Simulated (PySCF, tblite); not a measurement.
# C5H7N3: changes of charge

Wanted: changes of charge for C5H7N3 (`Cc1cnnc(C)n1`).

Computed with tblite 0.8.0 and PySCF 2.14.0 and routines of our own; the level stands in each step. Atoms count from 0.

### Step 1. The system as given

15 atoms, charge 0, multiplicity 1; geometry from: start built from the parent or by distance geometry.

### Step 2. Relaxing the molecule with GFN2-xTB

Job settings and geometry (Å):

```
{"job": {"kind": "relax", "xc": "GFN2-xTB", "basis": "xTB"}, "charge": 0, "multiplicity": 1}
C     -2.217500    -0.752400     0.138000
C     -0.995300     0.059300    -0.028700
C     -1.051100     1.397400    -0.247600
N      0.076400     2.122000    -0.402900
N      1.197900     1.444800    -0.255800
C      1.283700     0.138800    -0.039200
C      2.601500    -0.578000     0.084900
N      0.184500    -0.603300     0.115100
H     -2.036600    -1.783900     0.490400
H     -2.913200    -0.249800     0.870900
H     -2.712700    -0.771300    -0.864300
H     -2.053600     1.877300    -0.334100
H      3.426300     0.102900     0.291500
H      2.470900    -1.259300     0.970100
H      2.729900    -1.128500    -0.832100
```

Launch:

```
$ OMP_NUM_THREADS=1 python redox_run.py task.json out
```

One launch serves the whole session: the jobs run in the order shown.

Log:

```text
step      E/eV     max force
  0    -625.78150    3.117
  1    -625.99842    1.436
  2    -626.06253    0.798
  3    -626.10104    0.493
  4    -626.11583    0.377
  5    -626.12721    0.248
  6    -626.13570    0.230
  7    -626.14234    0.236
  8    -626.14716    0.173
  9    -626.15111    0.160
 10    -626.15424    0.133
 11    -626.15640    0.129
 12    -626.15785    0.111
 13    -626.15903    0.092
 14    -626.16011    0.085
 15    -626.16090    0.058
 16    -626.16133    0.046
 17    -626.16158    0.033
 18    -626.16177    0.038
 19    -626.16192    0.026
 20    -626.16200    0.015
 21    -626.16202    0.011
 22    -626.16203    0.009
```

Relaxation path:

```csv
step,energy from step 0 (eV),largest force (eV/Å)
0,0.0000,3.1166
1,-0.2169,1.4361
2,-0.2810,0.7984
3,-0.3195,0.4926
4,-0.3343,0.3773
5,-0.3457,0.2479
6,-0.3542,0.2304
7,-0.3608,0.2363
8,-0.3657,0.1727
9,-0.3696,0.1599
10,-0.3727,0.1328
11,-0.3749,0.1295
12,-0.3764,0.1114
13,-0.3775,0.0919
14,-0.3786,0.0847
15,-0.3794,0.0581
16,-0.3798,0.0464
17,-0.3801,0.0331
18,-0.3803,0.0385
19,-0.3804,0.0260
20,-0.3805,0.0149
21,-0.3805,0.0110
22,-0.3805,0.0091
```

Distances of close pairs at the start and the end, largest changes first:

```csv
bond,before (Å),after (Å),change (Å)
C1–C2,1.357,1.405,+0.048
C0–H9,1.129,1.088,-0.040
C1–N7,1.361,1.321,-0.040
C6–H13,1.125,1.087,-0.038
C2–H11,1.115,1.080,-0.035
C2–N3,1.349,1.315,-0.034
C0–H10,1.118,1.089,-0.029
C0–H8,1.105,1.086,-0.019
```

The next job starts from the end point, and lists it.

### Step 3. Infrared spectrum with GFN2-xTB

Job settings and geometry (Å):

```
{"job": {"kind": "ir", "xc": "GFN2-xTB", "basis": "xTB"}, "charge": 0, "multiplicity": 1}
C     -2.266387    -0.772407     0.137450
C     -1.014897     0.023215    -0.000344
C     -1.013717     1.404705    -0.256197
N      0.115601     2.067763    -0.380657
N      1.251216     1.437334    -0.263618
C      1.247735     0.137585    -0.017915
C      2.559290    -0.555153     0.105923
N      0.142459    -0.601538     0.120351
H     -2.024107    -1.778017     0.469277
H     -2.940511    -0.298375     0.848182
H     -2.774652    -0.826488    -0.824670
H     -1.922278     1.979792    -0.357952
H      3.349378     0.173957     0.254386
H      2.525755    -1.262892     0.930028
H      2.756287    -1.113502    -0.808068
```

Log:

```text
mode    cm-1     km/mol
  1      14.0      0.62
  2      60.9      1.07
  3     105.0      6.38
  4     183.1      3.54
  5     254.7      2.93
  6     370.6      8.89
  7     375.6      3.04
  8     511.2      2.03
  9     542.1      1.71
 10     569.6      2.01
 11     745.4      2.21
 12     760.2      0.36
 13     857.2      0.16
 14     962.3      1.66
 15     983.2      3.44
 16    1005.2     40.12
 17    1019.3      4.76
 18    1038.9     30.59
 19    1052.7     11.90
 20    1132.8     30.45
 21    1181.0     11.66
 22    1308.3     60.33
 23    1352.4     46.37
 24    1379.8     32.80
 25    1386.9     85.99
 26    1406.1      5.18
 27    1444.1     14.24
 28    1451.1     32.82
 29    1454.5     16.27
 30    1458.6     10.35
 31    1515.6    128.01
 32    1541.4     39.94
 33    3011.3     10.31
 34    3014.9      7.78
 35    3028.6      9.72
 36    3044.6      6.38
 37    3060.5      6.64
 38    3069.2      8.90
 39    3076.8     27.45
ZPE 303.430  H(298)-E 327.413  G(298)-E 216.903 kJ/mol  S 370.65 J/(mol K)
```

Hardware: 1 thread of Arm Neoverse V1, shared host.

The strongest bands and the atoms that carry them (share of the mass-weighted mode):

```csv
cm⁻¹,km/mol,atoms
1005,40.1,"H10 18 %, H14 16 %, H9 12 %"
1308,60.3,"C1 26 %, N3 19 %, C2 15 %, C5 15 %"
1352,46.4,"C5 33 %, H12 12 %, H13 11 %, C1 10 %"
1380,32.8,"H9 22 %, H10 22 %, H8 20 %, C0 11 %"
1387,86.0,"C6 23 %, H14 19 %, H13 17 %, H12 14 %"
1451,32.8,"H9 28 %, H10 19 %, H12 15 %"
1516,128.0,"C1 26 %, N7 24 %, C2 20 %, N3 14 %"
1541,39.9,"C1 28 %, C5 23 %, C2 18 %, N4 13 %"
```

### Step 4. Geometry optimisation at B3LYP/6-31G*

Settings changed since step 3:

```diff
@@ -1,2 +1,2 @@
-{"job": {"kind": "ir", "xc": "GFN2-xTB", "basis": "xTB"}, "charge": 0, "multiplicity": 1}
+{"job": {"xc": "B3LYP", "basis": "6-31G*", "grid": 1, "kind": "geom"}, "charge": 0, "multiplicity": 1}
 C     -2.266387    -0.772407     0.137450
```

Log:

```text
step   0  E = -358.95900443  max force = 0.030017
step   1  E = -358.96155395  max force = 0.002596
step   2  E = -358.96159667  max force = 0.000424
step   3  E = -358.96161760  max force = 0.000649
step   4  E = -358.96168688  max force = 0.000868
step   5  E = -358.96169363  max force = 0.000434
optimisation converged
```

Run time: 48 s. Hardware: 1 thread of Arm Neoverse V1, shared host; peak memory 0.52 GiB.

The steps of the relaxation:

```csv
step,energy from step 0 (eV),largest force component (eV/Å)
0,0.0000,1.5435
1,-0.0694,0.1335
2,-0.0705,0.0218
3,-0.0711,0.0334
4,-0.0730,0.0446
5,-0.0732,0.0223
```

Distances of close pairs at the start and the end, largest changes first:

```csv
bond,before (Å),after (Å),change (Å)
N3–N4,1.304,1.339,+0.035
N4–C5,1.323,1.339,+0.016
C0–C1,1.489,1.504,+0.015
C5–C6,1.488,1.503,+0.014
C5–N7,1.337,1.350,+0.014
C2–N3,1.315,1.327,+0.012
C6–H13,1.087,1.096,+0.009
C1–N7,1.321,1.329,+0.009
```

The next job starts from the end point, and lists it.

```csv
at the end point,value
point group (found at 0.08 Å tolerance),C1
"rotational constants (GHz, main isotopes)","3.781, 1.924, 1.296"
dipole moment (D),3.01
```

### Step 5. Single point (C5H7N3): PBE0-D3(BJ)/ma-def2-SVP

Geometry: B3LYP/6-31G*.

Job settings and geometry (Å):

```
{"job": {"kind": "sp", "xc": "PBE0", "basis": "ma-def2-SVP", "d3": "d3bj", "grid": 2}, "charge": 0, "multiplicity": 1}
C     -2.286590    -0.782140     0.120337
C     -1.016094     0.012377    -0.012261
C     -1.020730     1.395005    -0.284313
N      0.100185     2.094296    -0.411260
N      1.270870     1.459380    -0.274928
C      1.254600     0.145836    -0.014317
C      2.584826    -0.537466     0.135217
N      0.147791    -0.615153     0.126002
H     -2.055431    -1.794285     0.458898
H     -2.976091    -0.311044     0.830195
H     -2.806457    -0.845243    -0.843849
H     -1.947390     1.952473    -0.401163
H      3.394289     0.179359    -0.012092
H      2.670855    -0.987489     1.130677
H      2.676548    -1.350039    -0.593984
```

Log:

```text
coarse grid: 12960 points
cycle   1  E = -358.2258350586  dE =  1.158e+00  |g| = 4.243e-01  |ddm| = 5.786e+00
cycle   2  E = -358.2202544270  dE =  5.581e-03  |g| = 4.684e-01  |ddm| = 2.729e+00
cycle   3  E = -358.2668013750  dE = -4.655e-02  |g| = 9.836e-02  |ddm| = 1.096e+00
cycle   4  E = -358.2684167631  dE = -1.615e-03  |g| = 4.721e-02  |ddm| = 1.926e-01
cycle   5  E = -358.2689511802  dE = -5.344e-04  |g| = 1.046e-02  |ddm| = 1.137e-01
cycle   6  E = -358.2689741294  dE = -2.295e-05  |g| = 4.841e-03  |ddm| = 2.805e-02
cycle   7  E = -358.2689796844  dE = -5.555e-06  |g| = 1.027e-03  |ddm| = 8.573e-03
final grid: 126624 points
cycle   8  E = -358.3107206358  dE = -3.138e-05  |g| = 6.634e-03  |ddm| = 8.539e-02
cycle   9  E = -358.3107142665  dE =  6.369e-06  |g| = 8.509e-03  |ddm| = 2.348e-02
cycle  10  E = -358.3107306518  dE = -1.639e-05  |g| = 2.513e-03  |ddm| = 1.626e-02
cycle  11  E = -358.3107322568  dE = -1.605e-06  |g| = 2.238e-04  |ddm| = 4.979e-03
cycle  12  E = -358.3107322665  dE = -9.720e-09  |g| = 1.234e-04  |ddm| = 6.087e-04
cycle  13  E = -358.3107322697  dE = -3.174e-09  |g| = 2.441e-05  |ddm| = 2.592e-04
converged SCF energy = -358.3107322697
```

It took 11 s on 1 thread of Arm Neoverse V1, shared host; peak memory 0.62 GiB.

### Step 6. Single point (C5H7N3+ (doublet)): PBE0-D3(BJ)/ma-def2-SVP

Geometry: B3LYP/6-31G*, that of another charge or spin state.

Settings changed since step 5:

```diff
@@ -1,2 +1,2 @@
-{"job": {"kind": "sp", "xc": "PBE0", "basis": "ma-def2-SVP", "d3": "d3bj", "grid": 2}, "charge": 0, "multiplicity": 1}
+{"job": {"kind": "sp", "xc": "PBE0", "basis": "ma-def2-SVP", "d3": "d3bj", "grid": 2}, "charge": 1, "multiplicity": 2}
 C     -2.286590    -0.782140     0.120337
```

Log:

```text
final grid: 126624 points
cycle   1  E = -357.7820390669  dE =  1.453e-01  |g| = 6.177e-01  |ddm| = 1.616e+00
cycle   2  E = -356.7637825369  dE =  1.018e+00  |g| = 1.476e+00  |ddm| = 3.855e+00
cycle   3  E = -357.9712467701  dE = -1.207e+00  |g| = 1.426e-01  |ddm| = 3.294e+00
cycle   4  E = -357.9728409385  dE = -1.594e-03  |g| = 1.429e-01  |ddm| = 4.137e-01
cycle   5  E = -357.9815997859  dE = -8.759e-03  |g| = 4.106e-02  |ddm| = 2.364e-01
cycle   6  E = -357.9822963565  dE = -6.966e-04  |g| = 2.356e-02  |ddm| = 7.956e-02
cycle   7  E = -357.9825069930  dE = -2.106e-04  |g| = 1.482e-02  |ddm| = 3.494e-02
cycle   8  E = -357.9826411334  dE = -1.341e-04  |g| = 6.555e-03  |ddm| = 4.319e-02
cycle   9  E = -357.9826796161  dE = -3.848e-05  |g| = 1.797e-03  |ddm| = 2.902e-02
cycle  10  E = -357.9826842914  dE = -4.675e-06  |g| = 1.066e-03  |ddm| = 1.058e-02
cycle  11  E = -357.9826860337  dE = -1.742e-06  |g| = 6.667e-04  |ddm| = 7.680e-03
cycle  12  E = -357.9826864359  dE = -4.022e-07  |g| = 1.414e-04  |ddm| = 2.964e-03
cycle  13  E = -357.9826864784  dE = -4.249e-08  |g| = 1.025e-04  |ddm| = 1.077e-03
cycle  14  E = -357.9826864927  dE = -1.431e-08  |g| = 6.106e-05  |ddm| = 3.090e-04
cycle  15  E = -357.9826864985  dE = -5.724e-09  |g| = 4.748e-05  |ddm| = 4.985e-04
converged SCF energy = -357.9826864985
```

Wall time 28 s (1 thread of Arm Neoverse V1, shared host); peak memory 0.66 GiB.

### Step 7. Relaxing the molecule with GFN2-xTB

This step treats C₅H₇N₃+ (doublet), labelled `C[C]1C=[N+]=NC(C)=N1` (the label fixes atoms and charge, not where charge and spin sit).

Job settings and geometry (Å):

```
{"job": {"kind": "relax", "xc": "GFN2-xTB", "basis": "xTB"}, "charge": 1, "multiplicity": 2}
C     -2.270300    -0.788300     0.115100
C     -1.026800     0.021000    -0.035300
C     -1.003300     1.387400    -0.281100
N      0.097700     2.108900    -0.431900
N      1.267600     1.455500    -0.263600
C      1.243600     0.144100    -0.023100
C      2.585200    -0.531600     0.124200
N      0.159200    -0.606100     0.131000
H     -2.046400    -1.801100     0.457700
H     -2.985400    -0.313700     0.835500
H     -2.813400    -0.849200    -0.850700
H     -1.955800     1.945800    -0.401300
H      3.383100     0.181700     0.004500
H      2.678300    -0.989400     1.121800
H      2.669100    -1.333100    -0.593500
```

Log:

```text
step      E/eV     max force
  0    -612.97420    5.096
  1    -613.54425    1.938
  2    -613.63679    1.020
  3    -613.68276    0.540
  4    -613.69495    0.315
  5    -613.70178    0.230
  6    -613.70625    0.214
  7    -613.70948    0.157
  8    -613.71071    0.074
  9    -613.71134    0.059
 10    -613.71165    0.049
 11    -613.71180    0.036
 12    -613.71186    0.021
 13    -613.71190    0.015
 14    -613.71193    0.017
 15    -613.71195    0.016
 16    -613.71197    0.010
 17    -613.71198    0.007
```

Hardware: 1 thread of Arm Neoverse V1, shared host.

The steps of the relaxation:

```csv
step,energy from step 0 (eV),largest force (eV/Å)
0,0.0000,5.0959
1,-0.5701,1.9379
2,-0.6626,1.0202
3,-0.7086,0.5397
4,-0.7207,0.3147
5,-0.7276,0.2295
6,-0.7320,0.2139
7,-0.7353,0.1572
8,-0.7365,0.0742
9,-0.7371,0.0591
10,-0.7374,0.0493
11,-0.7376,0.0356
12,-0.7377,0.0211
13,-0.7377,0.0149
14,-0.7377,0.0171
15,-0.7378,0.0157
16,-0.7378,0.0098
17,-0.7378,0.0068
```

Close pairs (by a distance rule), those that changed most:

```csv
bond,before (Å),after (Å),change (Å)
N3–N4,1.351,1.242,-0.108
C1–C2,1.389,1.439,+0.050
C5–C6,1.509,1.460,-0.049
C1–N7,1.352,1.303,-0.049
C2–N3,1.325,1.292,-0.033
C2–H11,1.111,1.079,-0.032
C0–H9,1.121,1.090,-0.031
C0–C1,1.491,1.472,-0.020
```

The end geometry stands in the next job.

### Step 8. Infrared spectrum with GFN2-xTB

Job settings and geometry (Å):

```
{"job": {"kind": "ir", "xc": "GFN2-xTB", "basis": "xTB"}, "charge": 1, "multiplicity": 2}
C     -2.262682    -0.778428     0.119630
C     -1.025802     0.007370    -0.015635
C     -1.064114     1.418337    -0.294038
N      0.090994     1.987672    -0.393158
N      1.192662     1.427354    -0.269646
C      1.290231     0.116221    -0.009829
C      2.592038    -0.529456     0.132521
N      0.149086    -0.542498     0.106872
H     -2.035378    -1.788429     0.451691
H     -2.947056    -0.299239     0.819425
H     -2.775977    -0.826922    -0.842856
H     -1.974724     1.983526    -0.414957
H      3.396561     0.186960    -0.005252
H      2.671401    -0.991607     1.118204
H      2.685113    -1.339013    -0.593637
```

Log:

```text
mode    cm-1     km/mol
  1      24.5      1.41
  2      31.9      5.24
  3     163.4      3.95
  4     190.2      5.20
  5     254.8      2.27
  6     375.3      4.98
  7     459.6      1.29
  8     511.4      3.03
  9     525.0     14.67
 10     590.2      2.45
 11     697.6      1.31
 12     746.8      6.61
 13     836.5      6.32
 14     916.9     11.47
 15     962.3      9.32
 16     976.1     59.29
 17     978.0     41.10
 18     985.6      2.19
 19    1044.4     16.58
 20    1115.1      4.41
 21    1165.7     93.30
 22    1294.1    209.84
 23    1349.6    259.91
 24    1354.3     53.96
 25    1380.2     18.83
 26    1384.5     28.44
 27    1393.3     28.89
 28    1397.1     24.58
 29    1410.4     55.30
 30    1447.1     38.37
 31    1468.3    118.14
 32    1618.9    292.33
 33    2989.2     11.49
 34    2991.1     13.09
 35    3010.6     35.56
 36    3021.9     17.69
 37    3060.4      9.15
 38    3073.5      7.97
 39    3100.0     37.76
ZPE 300.836  H(298)-E 324.570  G(298)-E 213.415 kJ/mol  S 372.82 J/(mol K)
```

The strongest bands and the atoms that carry them (share of the mass-weighted mode):

```csv
cm⁻¹,km/mol,atoms
976,59.3,"H13 22 %, H10 12 %, C6 10 %"
1166,93.3,"C5 23 %, C1 23 %, N4 13 %"
1294,209.8,"C1 28 %, C5 25 %"
1350,259.9,"H10 23 %, H9 23 %, H14 15 %, H13 15 %"
1354,54.0,"H14 25 %, H13 25 %, H10 13 %, H9 12 %"
1410,55.3,"C2 20 %, N4 13 %, H8 13 %"
1468,118.1,"C5 23 %, N3 19 %, C2 14 %, C1 12 %"
1619,292.3,"N3 36 %, N7 18 %, N4 17 %, C1 15 %"
```

### Step 9. Geometry optimisation at B3LYP/6-31G*

This step treats C₅H₇N₃+ (doublet), labelled `C[C]1C=[N+]=NC(C)=N1` (the label fixes atoms and charge, not where charge and spin sit).

Settings changed since step 8:

```diff
@@ -1,2 +1,2 @@
-{"job": {"kind": "ir", "xc": "GFN2-xTB", "basis": "xTB"}, "charge": 1, "multiplicity": 2}
+{"job": {"xc": "B3LYP", "basis": "6-31G*", "grid": 1, "kind": "geom"}, "charge": 1, "multiplicity": 2}
 C     -2.262682    -0.778428     0.119630
```

Log:

```text
step   0  E = -358.66161024  max force = 0.016398
step   1  E = -358.66399712  max force = 0.002543
step   2  E = -358.66402791  max force = 0.000394
step   3  E = -358.66403142  max force = 0.000187
optimisation converged
```

Run time: 52 s. Hardware: 1 thread of Arm Neoverse V1, shared host; peak memory 0.53 GiB.

Step by step:

```csv
step,energy from step 0 (eV),largest force component (eV/Å)
0,0.0000,0.8432
1,-0.0650,0.1308
2,-0.0658,0.0203
3,-0.0659,0.0096
```

Distances of close pairs at the start and the end, largest changes first:

```csv
bond,before (Å),after (Å),change (Å)
C0–C1,1.472,1.499,+0.028
N4–C5,1.340,1.367,+0.027
C2–N3,1.292,1.317,+0.026
C5–C6,1.460,1.483,+0.023
C1–N7,1.303,1.322,+0.019
C5–N7,1.323,1.331,+0.008
C0–H10,1.092,1.098,+0.006
C2–H11,1.079,1.084,+0.005
```

The final coordinates are the input of the step that follows.

```csv
at the end point,value
point group (found at 0.08 Å tolerance),C1
"rotational constants (GHz, main isotopes)","3.921, 1.891, 1.296"
⟨S²⟩,0.755
```

### Step 10. Single point (C₅H₇N₃): PBE0-D3(BJ)/ma-def2-SVP

Geometry: B3LYP/6-31G*, that of another charge or spin state.

Job settings and geometry (Å):

```
{"job": {"kind": "sp", "xc": "PBE0", "basis": "ma-def2-SVP", "d3": "d3bj", "grid": 2}, "charge": 0, "multiplicity": 1}
C     -2.296183    -0.786138     0.124035
C     -1.035493     0.013992    -0.012232
C     -1.080483     1.421215    -0.291400
N      0.093429     2.009043    -0.400104
N      1.186934     1.436584    -0.277367
C      1.297128     0.100909    -0.009248
C      2.630106    -0.534382     0.130991
N      0.148594    -0.560378     0.113003
H     -2.070657    -1.785506     0.497638
H     -2.998707    -0.285106     0.798430
H     -2.783437    -0.872757    -0.855848
H     -1.990683     1.997727    -0.410910
H      3.423864     0.199826    -0.012412
H      2.717137    -0.988502     1.125050
H      2.730916    -1.341867    -0.603590
```

Log:

```text
coarse grid: 12960 points
cycle   1  E = -358.2093156282  dE =  1.346e+00  |g| = 4.286e-01  |ddm| = 5.688e+00
cycle   2  E = -358.2033451311  dE =  5.970e-03  |g| = 4.795e-01  |ddm| = 3.248e+00
cycle   3  E = -358.2521603826  dE = -4.882e-02  |g| = 8.958e-02  |ddm| = 1.273e+00
cycle   4  E = -358.2535114675  dE = -1.351e-03  |g| = 4.119e-02  |ddm| = 1.485e-01
cycle   5  E = -358.2538987299  dE = -3.873e-04  |g| = 1.255e-02  |ddm| = 1.172e-01
cycle   6  E = -358.2539329905  dE = -3.426e-05  |g| = 5.062e-03  |ddm| = 3.534e-02
cycle   7  E = -358.2539391774  dE = -6.187e-06  |g| = 5.949e-04  |ddm| = 8.640e-03
final grid: 126624 points
cycle   8  E = -358.2955028125  dE = -3.284e-05  |g| = 6.170e-03  |ddm| = 9.184e-02
cycle   9  E = -358.2955028960  dE = -8.345e-08  |g| = 6.334e-03  |ddm| = 2.043e-02
cycle  10  E = -358.2955126688  dE = -9.773e-06  |g| = 1.112e-03  |ddm| = 1.086e-02
cycle  11  E = -358.2955129570  dE = -2.882e-07  |g| = 2.592e-04  |ddm| = 2.593e-03
cycle  12  E = -358.2955129712  dE = -1.417e-08  |g| = 1.148e-04  |ddm| = 7.882e-04
cycle  13  E = -358.2955129741  dE = -2.956e-09  |g| = 2.216e-05  |ddm| = 2.496e-04
converged SCF energy = -358.2955129741
```

Run time: 9.7 s. Hardware: 1 thread of Arm Neoverse V1, shared host; peak memory 0.62 GiB.

[end of part 1 of 4]
